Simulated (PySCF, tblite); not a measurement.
**C₄H₉ClO₂Si₂: geometry, infrared bands and NMR shifts**

Aim: predict the infrared bands and NMR shifts of C₄H₉ClO₂Si₂ (`C=C1[SiH2]O[Si@@]1(Cl)COC`).

The runs use tblite 0.8.0 and PySCF 2.14.0, with density-fitted response routines of our own; the level of theory stands in each step. All values are computed, except where a source is named. Atoms are numbered from 0 throughout.

## Step 1: The molecule as given

18 atoms, charge 0, multiplicity 1; geometry from: force field or distance geometry start.

Bonds of the start (Å): C0–C1 1.34, C1–Si2 1.87, Si2–O3 1.68, O3–Si4 1.67, Si4–Cl5 2.05, Si4–C6 1.85, C6–O7 1.45, O7–C8 1.42, Si4–C1 1.85, C0–H9 1.08, C0–H10 1.09, Si2–H11 1.49, Si2–H12 1.48, C6–H13 1.10, C6–H14 1.09, C8–H15 1.09, C8–H16 1.09, C8–H17 1.09.

## Step 2: Relaxing the molecule with GFN2-xTB

What the job is given:

```
{"job": {"kind": "relax", "xc": "GFN2-xTB", "basis": "xTB"}, "charge": 0, "multiplicity": 1}
C     -2.267900    -1.837700     0.281600
C     -1.822700    -0.640700    -0.121300
Si    -2.210800     1.165500     0.139200
O     -1.259800     1.550100    -1.186900
Si    -0.475500     0.071700    -1.175900
Cl    -0.741200    -0.776900    -3.018600
C      1.281300     0.015100    -0.586800
O      1.542600     0.574200     0.724600
C      2.915000     0.469300     1.079200
H     -1.815300    -2.756100    -0.054500
H     -3.136300    -1.913600     0.943700
H     -3.644500     1.480300    -0.130700
H     -1.678700     1.727200     1.403900
H      1.609600    -1.036000    -0.574200
H      1.907000     0.552200    -1.304400
H      3.220100    -0.574200     1.126300
H      3.531400     1.031300     0.371500
H      3.036900     0.904600     2.071700
```

Run with:

```
> OMP_NUM_THREADS=1 python probes_run.py task.json out
```

This one command runs all jobs of the session in turn.

**Question.** This job is followed by: GFN2-xTB harmonic vibrations, gas phase; GIAO PBE0/pcSseg-1 NMR shielding, non-relativistic, gas phase. What will the session give for the following? strongest single infrared mode (GFN2-xTB); zero-point energy (GFN2-xTB); 13C shifts against TMS (PBE0/pcSseg-1); 1H shifts against TMS (PBE0/pcSseg-1, means over atoms taken as alike); 29Si shifts against TMS (PBE0/pcSseg-1); 17O shifts against H2O (PBE0/pcSseg-1); 35Cl shifts against HCl (PBE0/pcSseg-1).

The runs gave:

```
                                                              quantity                                         value
                             strongest single infrared mode (GFN2-xTB)                          758 cm⁻¹, 463 km/mol
                                          zero-point energy (GFN2-xTB)                                 76.7 kcal/mol
                                13C shifts against TMS (PBE0/pcSseg-1)                  170.6, 149.4, 69.5, 64.8 ppm
1H shifts against TMS (PBE0/pcSseg-1, means over atoms taken as alike)  6.62, 6.54, 5.55, 5.41, 3.46, 3.33, 3.13 ppm
                               29Si shifts against TMS (PBE0/pcSseg-1)                                6.9, -13.4 ppm
                                17O shifts against H2O (PBE0/pcSseg-1)                               100.5, -0.2 ppm
                               35Cl shifts against HCl (PBE0/pcSseg-1)                                        70 ppm
```

In words: Over 108 steps the energy fell by 0.492 eV; of the close pairs, Si2–Si4 changed most, 2.437 to 2.589 Å. All 48 modes are real, so the xTB geometry is a minimum. The strongest single mode, at 758 cm⁻¹, has its largest shares on Si2, O3, H11 and H12 (the list is cut at 4 atoms). Unscaled tight-binding wavenumbers are off by several per cent, some by more. Its intensities can rank the bands wrongly. At PBE0/pcSseg-1: The largest span, 244 ppm, is at C0, where the paramagnetic term is -216 ppm.

Wall-clock times with 18 atoms in the input: PBE0/pcSseg-1 NMR shielding in PySCF, 47 s, on one thread of Arm Neoverse V2. The times give a sense of scale. The hosts were shared, so the times are rough.
